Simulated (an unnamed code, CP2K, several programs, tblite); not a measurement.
Energy against volume for TlGeF3 in the cubic perovskite structure, at fixed shape and fractional coordinates, computed by several methods (PBE and r2SCAN, where shown, with plane waves in the unnamed code); the cell shown is that of r2SCAN. Space group Pm-3m (No. 221), cubic; conventional cell a = 4.417 Å, 17.23 Å³ an atom. Around Tl lie 12 F at 3.12 Å; around Ge lie 6 F at 2.21 Å; around F lie 2 Ge at 2.21 Å and 4 Tl at 3.12 Å. All values are calculated for a non-magnetic cell, which may be hypothetical. Energies count from each curve's lowest point; fits are third-order Birch-Murnaghan.

```
Tl Ge F
1.0
     4.41677    0.00000    0.00000
     0.00000    4.41677    0.00000
     0.00000    0.00000    4.41677
Tl Ge F
1 1 3
Direct
  0.00000 0.00000 0.00000
  0.50000 0.50000 0.50000
  0.50000 0.50000 0.00000
  0.50000 0.00000 0.50000
  0.00000 0.50000 0.50000
```

PBE/DZVP (CP2K), on the shape of the cell shown:
```tsv
V (Å³/atom)	E (meV/atom)
15.164	110.87
16.198	41.97
17.232	8.21
18.266	0.00
19.300	14.74
```
The points scatter about a smooth fit, so no fit is quoted.

Question: GFN1-xTB (tblite), on the shape of the cell shown, as a cluster of 40 atoms at the zone centre, gives
```csv
V (Å³/atom),E (meV/atom)
15.164,27.52
16.198,0.00
17.232,3.16
18.266,29.51
19.300,77.22
```
This method gives a far smaller gap than DFT, or none.
What equilibrium volume and bulk modulus follow?

Answer: V₀ = 16.61 Å³ an atom and B₀ = 69 GPa.

light PBE (260 eV, its own mesh), on the shape of the cell shown:

| V (Å³/atom) | E (meV/atom) |
| --- | --- |
| 15.854 | 149.38 |
| 16.543 | 23.40 |
| 17.232 | 0.00 |
| 17.922 | 17.46 |
| 18.611 | 67.34 |
| 19.300 | 178.78 |

The points scatter about a smooth fit, as a low cutoff and a light mesh can make them, so no fit is quoted.

Question: PBE, on the shape of its own relaxed cell, gives
```csv
V (Å³/atom),E (meV/atom)
16.986,11.92
17.528,2.87
18.070,0.00
18.612,2.42
19.154,9.29
```
What equilibrium volume and bulk modulus follow?

Answer: V₀ = 18.08 Å³ an atom and B₀ = 52 GPa.

Question: r2SCAN, on the shape of its own relaxed cell, gives
```tsv
V (Å³/atom)	E (meV/atom)
16.198	13.12
16.715	3.10
17.232	0.00
17.749	2.78
18.266	10.49
```
What equilibrium volume and bulk modulus follow?

Answer: V₀ = 17.23 Å³ an atom and B₀ = 60 GPa.

No spin-orbit coupling is included; it can move band edges with weight on the heavy atoms by tenths of an eV.

Wall time of the runs, where recorded: PBE single point in the unnamed code (11 runs, 5 atoms), 0.46 to 1.7 s each on 2 threads; r2SCAN single point in the unnamed code (5 runs, 5 atoms), 3.6 to 4.7 s each on 2 threads. They ran on Arm Neoverse V1. The hosts were shared, and the unnamed code was a development build.
